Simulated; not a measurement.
# Sr3Si: which structure is lowest, part 3 of 3

Aim: relax 2 candidate structures of Sr3Si by the same steps and rank them by energy.

DFT PBE, scalar-relativistic, plane waves, PAW. The steps go on from the part before.

**7. A loose first relaxation (candidate B)**

input.yaml reads:

```yaml
crystal:
  lattice:
    - [4.792831984, 0.0, 0.0]
    - [0.0, 4.792831984, 0.0]
    - [0.0, 0.0, 4.792831984]
  atoms:
    - { symbol: Sr, position: [0.0, 0.5, 0.5] }
    - { symbol: Sr, position: [0.5, 0.0, 0.5] }
    - { symbol: Sr, position: [0.5, 0.5, 0.0] }
    - { symbol: Si, position: [0.0, 0.0, 0.0] }
basis:
  ecutwfc: 420
kpoints:
  mp_grid: { grid: [4, 4, 4] }
hamiltonian:
  xc: pbe
scf:
  occupations: { method: gaussian, width: 0.1 }
  lower_state_search: "off"
output:
  forces: true
  stress: true
  eigenvalues: true
relax:
  adjacent_minimum: "off"
  f_tol: 0.04
  max_steps: 70
  cell: { stress_tol: 0.4 }
```

Run with:

```
dft run input.yaml --threads 1 --pin off --max-ram 2560MiB --backend cpu --events-out ev --progress --plain --runs-dir out
```

What it wrote:

```text
Warning: RAYON_NUM_THREADS=1 ignored (pool sized by the plan → 1); use --threads N
Engine: dft, aarch64-unknown-linux-gnu
Pseudopotentials: kind: paw
Pseudopotential: Sr, paw, valence charge 10, recommended cutoff 420 eV (normal), Sr.paw
Pseudopotential: Si, paw, valence charge 4, recommended cutoff 420 eV (normal), Si.paw
Functional definition: PBE
  parameter kappa = 0.804
  parameter beta = 0.06672455060314922
  exchange = pbe_x(kappa = kappa, mu = beta*pi^2/3)
  correlation = pbe_c(beta = beta)
Crystal: 4 atoms, lattice volume = 110.097 Å³
Basis set: ecut = 420 eV, 2109 PW (Γ), exchange–correlation on 72×72×72 points (8 copies of the dense FFT grid, shifted against one another)
Bands: 21, of which v1, the nominal top of the filled ones, is band 17 counted from 1 (16 counted from 0)
Symmetry: 48 space group operations
Space group: Pm-3m (ITA 221), of the structure as read, at distance tolerance 4.8e-5 Å
k-points: 10 of 64
Non-local potential: Sr, projectors of the file, l = 0: 3, l = 1: 2, l = 2: 2
Non-local potential: Si, projectors of the file, l = 0: 2, l = 1: 2, l = 2: 2
PAW form: soft (Blöchl's): semilocal exchange-correlation on the pseudo side does not see the compensation charge
PAW one-centre angular grid: Sr, 110 points (default); XC on 64 Gauss nodes
PAW one-centre angular grid: Si, 110 points (default); XC on 64 Gauss nodes
Initial density: superposition of atomic densities (neutral atoms: chi_scale 0, normalization atom), corrected by the library's trained network
Initial wavefunctions: pseudopotential atomic-orbital guess
Functional: x = pbe(κ = 0.804, μ = 0.2195149727645171), c = pbe(β = 0.06672455060314922)
SCF iter   1: F=—  HF=-11268.029845 eV  |F-HF|=—  |Δ(HF+E_count)|=         —  Δρ=3.34e-3  dr2=4.31e-2  ethr=1.77e-3  ⟨swp⟩=9.5  Hψ=1284  notcnv=0
preconditioner: auto → Resta (q_TF=auto, 2.243 Å⁻¹)  ε∞=2.9  [insulator: Δε(μ)=0.296 eV  Ē_g=13.667 eV  σ=0.100 eV  W_gap=0.64  n_scr=18 (ndim 8)  ℏωp=18.7 eV  f_vac=0.000  D(μ)=0.97/eV (n_scr^D=0)  ε∞_Penn≈2.9]
SCF iter   2: F=—  HF=-11268.020825 eV  |F-HF|=—  |Δ(HF+E_count)|=   9.02e-3  Δρ=1.57e-3  dr2=6.62e-3  ethr=1.27e-4  ⟨swp⟩=2.0  Hψ=359  notcnv=0
preconditioner: auto → Kerker (q_TF=auto, 2.243 Å⁻¹)  [metal: Δε(μ)=0.110 eV  Ē_g=13.647 eV  σ=0.100 eV  W_gap=0.49  n_scr=18 (ndim 8)  ℏωp=18.7 eV  f_vac=0.000  D(μ)=0.77/eV (n_scr^D=0)]
SCF iter   3: F=—  HF=-11268.019176 eV  |F-HF|=—  |Δ(HF+E_count)|=   1.65e-3  Δρ=5.89e-4  dr2=8.38e-4  ethr=1.95e-5  ⟨swp⟩=2.5  Hψ=290  notcnv=0
SCF iter   4: F=—  HF=-11268.018947 eV  |F-HF|=—  |Δ(HF+E_count)|=   2.29e-4  Δρ=7.82e-5  dr2=1.02e-5  ethr=2.47e-6  ⟨swp⟩=2.1  Hψ=273  notcnv=0
SCF iter   5: F=—  HF=-11268.018971 eV  |F-HF|=—  |Δ(HF+E_count)|=   2.45e-5  Δρ=2.34e-5  dr2=4.54e-7  ethr=3.00e-8  ⟨swp⟩=2.4  Hψ=410  notcnv=0
SCF iter   6: F=-11268.018971 eV  HF=-11268.018971 eV  |F-HF|=2.67e-9  |Δ(HF+E_count)|=   5.03e-8  Δρ=4.64e-6  dr2=1.80e-8  ethr=2.94e-10  ⟨swp⟩=7.4  Hψ=1127  notcnv=0
SCF 1 converged in 6 iterations: F = -11268.018971 eV  dr2 = 1.80e-8
relax step   1: F+E_penalty+E_count = -11268.01897143 eV  Δ(F+E_penalty+E_count) = +0.000e0 eV  max|allowed force component| = 1.556e-29 eV/Å  Δτ_max = 0.0000 Å  P = +8.324 GPa  Ω = 110.097 Å³  (6 SCF iters, dr2 threshold 1.00e-7 eV, accepted)
Crystal: 4 atoms, lattice volume = 126.997 Å³
Basis set: ecut = 420 eV, 2517 PW (Γ), exchange–correlation on 72×72×72 points (8 copies of the dense FFT grid, shifted against one another)
Initial density: handed on by an earlier stage of this run
Initial wavefunctions: those handed on with the density
iter 1 solved again at ethr=6.49e-5 eV; its pass at ethr=3.10e-3 eV (dr2=2.21e-2 eV) is discarded
SCF iter   1: F=—  HF=-11268.568773 eV  |F-HF|=—  |Δ(HF+E_count)|=         —  Δρ=3.94e-3  dr2=2.43e-2  ethr=6.49e-5  ⟨swp⟩=1.8  Hψ=1340  notcnv=0
preconditioner: auto → Resta (q_TF=auto, 2.190 Å⁻¹)  ε∞=9.2  [insulator: Δε(μ)=0.448 eV  Ē_g=3.637 eV  σ=0.100 eV  W_gap=0.60  n_scr=26 (ndim 8)  ℏωp=10.4 eV  f_vac=0.000  D(μ)=2.30/eV (n_scr^D=18)  ε∞_Penn≈9.2]
SCF iter   2: F=—  HF=-11268.564480 eV  |F-HF|=—  |Δ(HF+E_count)|=   4.29e-3  Δρ=2.15e-3  dr2=8.09e-3  ethr=6.49e-5  ⟨swp⟩=1.1  Hψ=211  notcnv=0
SCF iter   3: F=—  HF=-11268.563017 eV  |F-HF|=—  |Δ(HF+E_count)|=   1.46e-3  Δρ=4.19e-4  dr2=1.98e-4  ethr=2.38e-5  ⟨swp⟩=2.0  Hψ=349  notcnv=0
SCF iter   4: F=—  HF=-11268.563002 eV  |F-HF|=—  |Δ(HF+E_count)|=   1.51e-5  Δρ=1.51e-4  dr2=3.38e-5  ethr=5.83e-7  ⟨swp⟩=2.1  Hψ=365  notcnv=0
SCF iter   5: F=—  HF=-11268.562997 eV  |F-HF|=—  |Δ(HF+E_count)|=   5.28e-6  Δρ=4.70e-5  dr2=1.82e-6  ethr=9.93e-8  ⟨swp⟩=2.8  Hψ=370  notcnv=0
SCF iter   6: F=-11268.562997 eV  HF=-11268.562997 eV  |F-HF|=1.25e-7  |Δ(HF+E_count)|=   2.97e-7  Δρ=1.23e-5  dr2=2.31e-7  ethr=1.18e-9  ⟨swp⟩=7.9  Hψ=1182  notcnv=0
SCF 2 converged in 6 iterations: F = -11268.562997 eV  dr2 = 2.31e-7
relax step   2: F+E_penalty+E_count = -11268.56299683 eV  Δ(F+E_penalty+E_count) = -5.440e-1 eV  max|allowed force component| = 5.522e-30 eV/Å  Δτ_max = 0.0000 Å  P = +2.613 GPa  Ω = 126.997 Å³  energy of the carried Pulay correction = -8.227e-4 eV  (6 SCF iters, dr2 threshold 4.00e-7 eV, accepted)
Crystal: 4 atoms, lattice volume = 136.565 Å³
Basis set: ecut = 420 eV, 2721 PW (Γ), exchange–correlation on 72×72×72 points (8 copies of the dense FFT grid, shifted against one another)
iter 1 solved again at ethr=2.35e-5 eV; its pass at ethr=3.10e-3 eV (dr2=7.99e-3 eV) is discarded
SCF iter   1: F=—  HF=-11268.655269 eV  |F-HF|=—  |Δ(HF+E_count)|=         —  Δρ=1.78e-3  dr2=8.74e-3  ethr=2.35e-5  ⟨swp⟩=2.3  Hψ=1459  notcnv=0
preconditioner: auto → Kerker (q_TF=auto, 2.164 Å⁻¹)  [metal: Δε(μ)=0.066 eV  Ē_g=3.554 eV  σ=0.100 eV  W_gap=0.36  n_scr=26 (ndim 8)  ℏωp=10.0 eV  f_vac=0.000  D(μ)=1.99/eV (n_scr^D=6)]
SCF iter   2: F=—  HF=-11268.654147 eV  |F-HF|=—  |Δ(HF+E_count)|=   1.12e-3  Δρ=1.00e-3  dr2=2.88e-3  ethr=2.35e-5  ⟨swp⟩=1.1  Hψ=211  notcnv=0
SCF iter   3: F=—  HF=-11268.653715 eV  |F-HF|=—  |Δ(HF+E_count)|=   4.32e-4  Δρ=1.96e-4  dr2=1.18e-4  ethr=8.46e-6  ⟨swp⟩=2.2  Hψ=278  notcnv=0
SCF iter   4: F=—  HF=-11268.653659 eV  |F-HF|=—  |Δ(HF+E_count)|=   5.67e-5  Δρ=2.92e-5  dr2=2.45e-6  ethr=3.46e-7  ⟨swp⟩=2.0  Hψ=262  notcnv=0
SCF iter   5: F=-11268.653659 eV  HF=-11268.653659 eV  |F-HF|=1.34e-7  |Δ(HF+E_count)|=   3.70e-7  Δρ=1.06e-5  dr2=2.49e-7  ethr=1.18e-9  ⟨swp⟩=8.8  Hψ=1256  notcnv=0
SCF 3 converged in 5 iterations: F = -11268.653659 eV  dr2 = 2.49e-7
relax step   3: F+E_penalty+E_count = -11268.65365898 eV  Δ(F+E_penalty+E_count) = -9.066e-2 eV  max|allowed force component| = 5.785e-30 eV/Å  Δτ_max = 0.0000 Å  P = +0.547 GPa  Ω = 136.565 Å³  energy of the carried Pulay correction = -1.239e-3 eV  (5 SCF iters, dr2 threshold 4.00e-7 eV, accepted)
Crystal: 4 atoms, lattice volume = 139.343 Å³
Basis set: ecut = 420 eV, 2777 PW (Γ), exchange–correlation on 72×72×72 points (8 copies of the dense FFT grid, shifted against one another)
iter 1 solved again at ethr=1.79e-6 eV; its pass at ethr=3.10e-3 eV (dr2=6.09e-4 eV) is discarded
SCF iter   1: F=—  HF=-11268.658887 eV  |F-HF|=—  |Δ(HF+E_count)|=         —  Δρ=4.72e-4  dr2=6.83e-4  ethr=1.79e-6  ⟨swp⟩=3.3  Hψ=1383  notcnv=0
preconditioner: auto → Kerker (q_TF=auto, 2.157 Å⁻¹)  [metal: Δε(μ)=0.084 eV  Ē_g=3.515 eV  σ=0.100 eV  W_gap=0.43  n_scr=26 (ndim 8)  ℏωp=9.9 eV  f_vac=0.000  D(μ)=1.64/eV (n_scr^D=6)]
SCF iter   2: F=—  HF=-11268.658809 eV  |F-HF|=—  |Δ(HF+E_count)|=   7.79e-5  Δρ=2.71e-4  dr2=2.38e-4  ethr=1.79e-6  ⟨swp⟩=1.0  Hψ=210  notcnv=0
SCF iter   3: F=—  HF=-11268.658731 eV  |F-HF|=—  |Δ(HF+E_count)|=   7.79e-5  Δρ=5.70e-5  dr2=1.13e-5  ethr=7.00e-7  ⟨swp⟩=2.0  Hψ=249  notcnv=0
SCF iter   4: F=-11268.658730 eV  HF=-11268.658730 eV  |F-HF|=7.43e-8  |Δ(HF+E_count)|=   1.50e-6  Δρ=8.75e-6  dr2=1.60e-7  ethr=1.18e-9  ⟨swp⟩=5.4  Hψ=1261  notcnv=0
SCF 4 converged in 4 iterations: F = -11268.658730 eV  dr2 = 1.60e-7
relax step   4: F+E_penalty+E_count = -11268.65872952 eV  Δ(F+E_penalty+E_count) = -5.071e-3 eV  max|allowed force component| = 6.179e-30 eV/Å  Δτ_max = 0.0000 Å  P = +0.058 GPa  Ω = 139.343 Å³  energy of the carried Pulay correction = -1.354e-3 eV  (4 SCF iters, dr2 threshold 4.00e-7 eV, accepted)
Initial wavefunctions: pseudopotential atomic-orbital guess (no wavefunctions were taken with the density)
iter 1 solved again at ethr=1.27e-6 eV; its pass at ethr=3.10e-3 eV (dr2=4.32e-4 eV) is discarded
SCF iter   1: F=—  HF=-11268.661892 eV  |F-HF|=—  |Δ(HF+E_count)|=         —  Δρ=1.27e-4  dr2=4.35e-6  ethr=1.27e-6  ⟨swp⟩=3.2  Hψ=1909  notcnv=0
preconditioner: auto → Kerker (q_TF=auto, 2.157 Å⁻¹)  [metal: Δε(μ)=0.080 eV  Ē_g=3.511 eV  σ=0.100 eV  W_gap=0.40  n_scr=26 (ndim 8)  ℏωp=9.9 eV  f_vac=0.000  D(μ)=1.56/eV (n_scr^D=6)]
SCF iter   2: F=—  HF=-11268.661876 eV  |F-HF|=—  |Δ(HF+E_count)|=   1.59e-5  Δρ=6.74e-5  dr2=9.14e-7  ethr=1.28e-8  ⟨swp⟩=3.0  Hψ=417  notcnv=0
SCF iter   3: F=—  HF=-11268.661884 eV  |F-HF|=—  |Δ(HF+E_count)|=   7.83e-6  Δρ=6.98e-6  dr2=2.60e-8  ethr=2.69e-9  ⟨swp⟩=2.0  Hψ=372  notcnv=0
SCF iter   4: F=—  HF=-11268.661884 eV  |F-HF|=—  |Δ(HF+E_count)|=   1.04e-7  Δρ=1.19e-6  dr2=3.79e-9  ethr=7.53e-12  ⟨swp⟩=7.6  Hψ=1158  notcnv=0
SCF iter   5: F=-11268.661884 eV  HF=-11268.661884 eV  |F-HF|=7.28e-11  |Δ(HF+E_count)|=  3.64e-12  Δρ=3.70e-7  dr2=4.39e-10  ethr=7.53e-12  ⟨swp⟩=4.9  Hψ=773  notcnv=0
SCF 5 converged in 5 iterations: F = -11268.661884 eV  dr2 = 4.39e-10
relax step   5: F+E_penalty+E_count = -11268.66188437 eV  Δ(F+E_penalty+E_count) = -3.155e-3 eV  max|allowed force component| = 3.550e-30 eV/Å  Δτ_max = 0.0000 Å  P = +0.080 GPa  Ω = 139.343 Å³  stress off target by 7.98e-2 GPa  SCF on the basis re-selected at this cell (its energy is not comparable with the rows above)  (5 SCF iters)
basis re-selected at this cell: Δ(F+E_penalty+E_count) = -3.155e-3 eV, ΔP = +0.022 GPa vs the last step (what re-selecting the basis moved, of the pressure what is left beyond the Pulay correction that the steps carried, after the strain that the cell walked since its last selection, with what the two solves' SCF thresholds leave and, on support functions, any second-order correction that the steps lacked; it is no measure of the basis error at this ecutwfc). This SCF's stress stands 7.98e-2 GPa from its target on what of the cell is left free (relax.cell.stress_tol is 4.00e-1 GPa) and its largest allowed force component is 3.55e-30 eV/Å (relax.f_tol is 4.00e-2 eV/Å): within both
SCF converged after 5 iterations
Free energy (F): -11268.661884 eV
Harris-Foulkes:  -11268.661884 eV  (|F-HF|=7.28e-11)
Internal energy: -11268.654120 eV  (E = F + TS)
E sigma→0 (E₀):  -11268.658002 eV
Entropy (-TS):   -0.007764 eV (-1.941 meV/atom)
Fermi energy:    7.108718 eV
--- Per-component energies (eV) ---
  E_band       = -318.698212
  E_kinetic    = 770.179299
  E_local      = -2087.085650  (includes V_loc(G=0)·N_el)
  E_nonlocal   = 631.801369
  E_hartree    = 509.662538
  E_xc         = -572.247451
  E_vxc        = -529.108891  (∫ρ·V_xc dr)
  E_paw        = -8596.280018  (= ΣΔE_a)
  E_vpaw       = -123.809627  (= ΣTr[D̂ρ^β])
  E_aug_tail   = 0.000003  (compensation charges beyond the density's cutoff)
  E_ewald      = -1924.684211
  E_smearing   = -0.007764  (= −TS)
  E_closure    = 0.000000  (closes the sum)
  Σ components = -11268.661884   (vs F -11268.661884, Δ=0.00e0)
--- Forces (eV/Å), atoms counted from 1 ---
  atom   1  Sr     0.00000000    -0.00000000    -0.00000000
  atom   2  Sr    -0.00000000     0.00000000    -0.00000000
  atom   3  Sr    -0.00000000    -0.00000000    -0.00000000
  atom   4  Si    -0.00000000     0.00000000    -0.00000000
  max |Σ_I F_I| component: 1.10e-29 eV/Å
--- Stress (GPa, compression-positive) ---
        0.079792      -0.000000       0.000000
       -0.000000       0.079792       0.000000
        0.000000       0.000000       0.079792
  P = ⅓ Tr σ = 0.0798 GPa (0.798 kbar)
--- Band table (eV; the first three rows and the last of 10) ---
  k-point 0: bands = ["-28.8617", "-28.7611", "-28.7611", "-11.1412", "-11.1412", "-11.1412", "-10.7720", "-10.7720", "-10.7720", "-10.5947", "-10.5947", "-10.5947", "0.3613", "4.9629", "7.0985", "7.0985", "7.0985", "7.1782", "7.1782", "7.8447", "7.8447"]
  k-point 1: bands = ["-28.8488", "-28.7739", "-28.7610", "-11.0979", "-11.0979", "-11.0732", "-10.7906", "-10.7906", "-10.7790", "-10.6879", "-10.6231", "-10.6231", "0.5805", "4.8552", "6.0905", "6.6929", "6.6929", "7.6569", "8.0577", "8.2550", "8.4864"]
  k-point 2: bands = ["-28.8281", "-28.7946", "-28.7608", "-11.0391", "-11.0391", "-10.9007", "-10.8853", "-10.8277", "-10.8277", "-10.7861", "-10.6485", "-10.6485", "0.8441", "4.3100", "6.4585", "6.4585", "6.5268", "8.3738", "8.4034", "8.4933", "9.1718"]
  k-point 9: bands = ["-28.7939", "-28.7939", "-28.7939", "-11.3622", "-11.0773", "-11.0773", "-11.0773", "-10.6252", "-10.6252", "-10.5905", "-10.5905", "-10.5905", "0.9080", "6.2479", "6.2479", "6.2479", "6.6072", "6.6072", "6.6072", "8.5383", "10.0186"]
--- Relaxed structure (4 steps of the walk, 4 accepted, 1 SCFs on fresh bases) ---
  F+E_penalty+E_count = -11268.66188437 eV   max|allowed force component| = 3.550e-30 eV/Å   (the final SCF, on the basis selected at the relaxed cell)
  cell:  # Å, volume = 139.3434 Å³
    - [5.184364127638419, -2.3191406413662964e-33, 2.1827206036388678e-33]
    - [7.623472696532807e-34, 5.184364127638419, 0.0]
    - [2.824697251767946e-33, 6.419766481290786e-35, 5.184364127638419]
  atoms:
    - { symbol: Sr, position: [-1.0045887018428233e-35, 0.5, 0.5] }
    - { symbol: Sr, position: [0.5, -8.371572515281903e-37, 0.5] }
    - { symbol: Sr, position: [0.5, 0.5, 7.534415263847026e-36] }
    - { symbol: Si, position: [-4.0183548073806976e-35, 2.5114717546083916e-36, 8.371572515343221e-37] }
```

Run time: 7.9 s. Hardware: 1 thread of Arm Neoverse V2, shared host; peak memory 0.34 GiB.

The steps of the relaxation:

| step | E - E(step 1) (eV/cell) | largest force component (eV/Å) | pressure (GPa) | volume (Å³) |
| --- | --- | --- | --- | --- |
| 1 | 0.0000 | 0.0000 | 8.32 | 110.10 |
| 2 | -0.5440 | 0.0000 | 2.61 | 127.00 |
| 3 | -0.6347 | 0.0000 | 0.55 | 136.57 |
| 4 | -0.6398 | 0.0000 | 0.06 | 139.34 |
| 5 | -0.6429 | 0.0000 | 0.08 | 139.34 |

Step 1 is the start. Step 5 repeats the geometry before it on a plane-wave basis chosen anew for that cell, so its energy need not be comparable with the rows above.

|  | before | after | change |
| --- | --- | --- | --- |
| a (Å) | 4.793 | 5.184 | +8.2 % |
| b (Å) | 4.793 | 5.184 | +8.2 % |
| c (Å) | 4.793 | 5.184 | +8.2 % |
| volume (Å³/atom) | 27.52 | 34.84 | +26.6 % |
| shortest distance (Å) | 3.389 | 3.666 | +8.2 % |
| space group (0.01 Å) | Pm-3m | Pm-3m | same |

Forces and stress were held to the start's 48 operations: a distortion of lower symmetry was not tested.

**8. The relaxation (candidate B)**

input.yaml reads:

```yaml
crystal:
  lattice:
    - [5.1843641276, 0.0, 0.0]
    - [0.0, 5.1843641276, 0.0]
    - [0.0, 0.0, 5.1843641276]
  atoms:
    - { symbol: Sr, position: [0.0, 0.5, 0.5] }
    - { symbol: Sr, position: [0.5, 0.0, 0.5] }
    - { symbol: Sr, position: [0.5, 0.5, 0.0] }
    - { symbol: Si, position: [0.0, 0.0, 0.0] }
basis:
  ecutwfc: 420
kpoints:
  mp_grid: { grid: [10, 10, 10] }
hamiltonian:
  xc: pbe
scf:
  occupations: { method: gaussian, width: 0.1 }
output:
  forces: true
  stress: true
  eigenvalues: true
relax:
  adjacent_minimum: "off"
  f_tol: 0.01
  max_steps: 80
  cell: { stress_tol: 0.05 }
```

Run with:

```
dft run input.yaml --threads 1 --pin off --max-ram 2560MiB --backend cpu --events-out ev --progress --plain --runs-dir out
```

What it wrote, cut to the lines that bear on the results:

```text
Warning: RAYON_NUM_THREADS=1 ignored (pool sized by the plan → 1); use --threads N
[...]
[... 4 set-up lines as earlier in the session ...]
[...]
Crystal: 4 atoms, lattice volume = 139.343 Å³
[...]
  cell:  # Å, volume = 139.7978 Å³
    - [5.1899926437611414, 3.209883240645393e-35, -4.81482486096809e-35]
    - [4.81482486096809e-35, 5.1899926437611414, 8.024708101613482e-36]
    - [-4.81482486096809e-35, 8.024708101613482e-36, 5.1899926437611414]
  atoms:
    - { symbol: Sr, position: [4.643602129849836e-36, 0.5, 0.5] }
    - { symbol: Sr, position: [0.5, 9.674171103853816e-38, 0.5] }
    - { symbol: Sr, position: [0.5, 0.5, 1.3543839545395349e-36] }
    - { symbol: Si, position: [-1.5478673766166115e-36, 9.674171103853826e-38, 5.804502662312295e-37] }
```

Wall time 24 s (1 thread of Arm Neoverse V2, shared host); peak memory 0.43 GiB.

Step by step:

| step | energy from step 1 (eV/cell) | largest force component (eV/Å) | pressure (GPa) | volume (Å³) |
| --- | --- | --- | --- | --- |
| 1 | 0.0000 | 0.0000 | 0.12 | 139.34 |
| 2 | -0.0002 | 0.0000 | 0.04 | 139.80 |
| 3 | -0.0002 | 0.0000 | 0.04 | 139.80 |

Step 1 is the start. Step 3 repeats the geometry before it on a plane-wave basis chosen anew for that cell, so its energy need not be comparable with the rows above.

|  | before | after | change |
| --- | --- | --- | --- |
| a (Å) | 5.184 | 5.190 | +0.1 % |
| b (Å) | 5.184 | 5.190 | +0.1 % |
| c (Å) | 5.184 | 5.190 | +0.1 % |
| volume (Å³/atom) | 34.84 | 34.95 | +0.3 % |
| shortest distance (Å) | 3.666 | 3.670 | +0.1 % |
| space group (0.01 Å) | Pm-3m | Pm-3m | same |

The run keeps the 48 symmetry operations of the start, so it could not have lowered the symmetry.

**9. A further run, with the input changed**

input.yaml reads:

```yaml
crystal:
  lattice:
    - [5.1899926438, 0.0, 0.0]
    - [0.0, 5.1899926438, 0.0]
    - [0.0, 0.0, 5.1899926438]
  atoms:
    - { symbol: Sr, position: [0.0, 0.5, 0.5] }
    - { symbol: Sr, position: [0.5, 0.0, 0.5] }
    - { symbol: Sr, position: [0.5, 0.5, 0.0] }
    - { symbol: Si, position: [0.0, 0.0, 0.0] }
basis:
  ecutwfc: 420
kpoints:
  mp_grid: { grid: [10, 10, 10] }
hamiltonian:
  xc: pbe
scf:
  occupations: { method: methfessel_paxton, width: 2.0 }
  max_iter: 75
output:
  forces: true
  eigenvalues: true
  stress: true
```

Run with:

```
dft run input.yaml --threads 1 --pin off --max-ram 2560MiB --backend cpu --events-out ev --progress --plain --runs-dir out
```

What it wrote, cut to the lines that bear on the results:

```text
Warning: RAYON_NUM_THREADS=1 ignored (pool sized by the plan → 1); use --threads N
band count auto-derived: 34 (N_el = 34.0; filled up to band 17; 21 by the electrons, moments and atoms)
[...]
[... 4 set-up lines as earlier in the session ...]
[...]
Crystal: 4 atoms, lattice volume = 139.798 Å³
[...]
--- Forces (eV/Å), atoms counted from 1 ---
  atom   1  Sr     0.00000000     0.00000000    -0.00000000
  atom   2  Sr    -0.00000000     0.00000000     0.00000000
  atom   3  Sr    -0.00000000     0.00000000     0.00000000
  atom   4  Si    -0.00000000     0.00000000    -0.00000000
[...]
--- Stress (GPa, compression-positive) ---
       -0.080157       0.000000       0.000000
        0.000000      -0.080157       0.000000
        0.000000       0.000000      -0.080157
  P = ⅓ Tr σ = -0.0802 GPa (-0.802 kbar)
--- Band table (eV; the first three rows and the last of 56) ---
[...]
```

Wall time 10 s (1 thread of Arm Neoverse V2, shared host); peak memory 0.45 GiB.

**10. A look at that input**

The run converged and reported no error. Convergence says nothing about whether the input makes sense.

In the input, scf.occupations.method is methfessel_paxton; scf.occupations.width is 2.0. The width is far wider than usual, so occupations near the Fermi level are blurred and the entropy term grows.

The way back: set scf.occupations.method to gaussian and scf.occupations.width to 0.1.

```tsv
run	ending	energy change	pressure (GPa)	gap (eV)	force (eV/Å)	cycles	time
step 8	converged	0	0.0	0.00	0.00	-	24 s
altered	converged	+88.5 meV/atom (σ→0)	-0.1	0.00	0.00	6	10 s
```

Changing the smearing moves the energy by +88.5 meV/atom (σ→0 values).

**11. What came out**

This closing draws on all 3 parts. Changes of volume or cell count from the first structure of part 1.

Formation energies count from the elements, computed with the same settings in runs not shown here.

```
candidate                               start  space group at the end  atoms  volume (Å³/atom)  energy above the lowest (meV/atom)  gap on the mesh (eV)  formation energy (eV/atom)
        A        Cu3Pd type (P4/mmm, No. 123)                   Pm-3m      4             35.01                                 0.0                  0.00                      -0.049
        B  Cu3Au (L1_2) type (Pm-3m, No. 221)                   Pm-3m      4             34.95                                 0.0                  0.00                      -0.049
```

In words: A and B end within 0.1 meV/atom of each other in the same space group, most likely the same structure. The ranking holds among these candidates alone. Candidate A ended in another space group than at the start: P4/mmm to Pm-3m. With -0.05 eV/atom the lowest lies under the elements, which doesn't yet make it stable against other compounds of them.
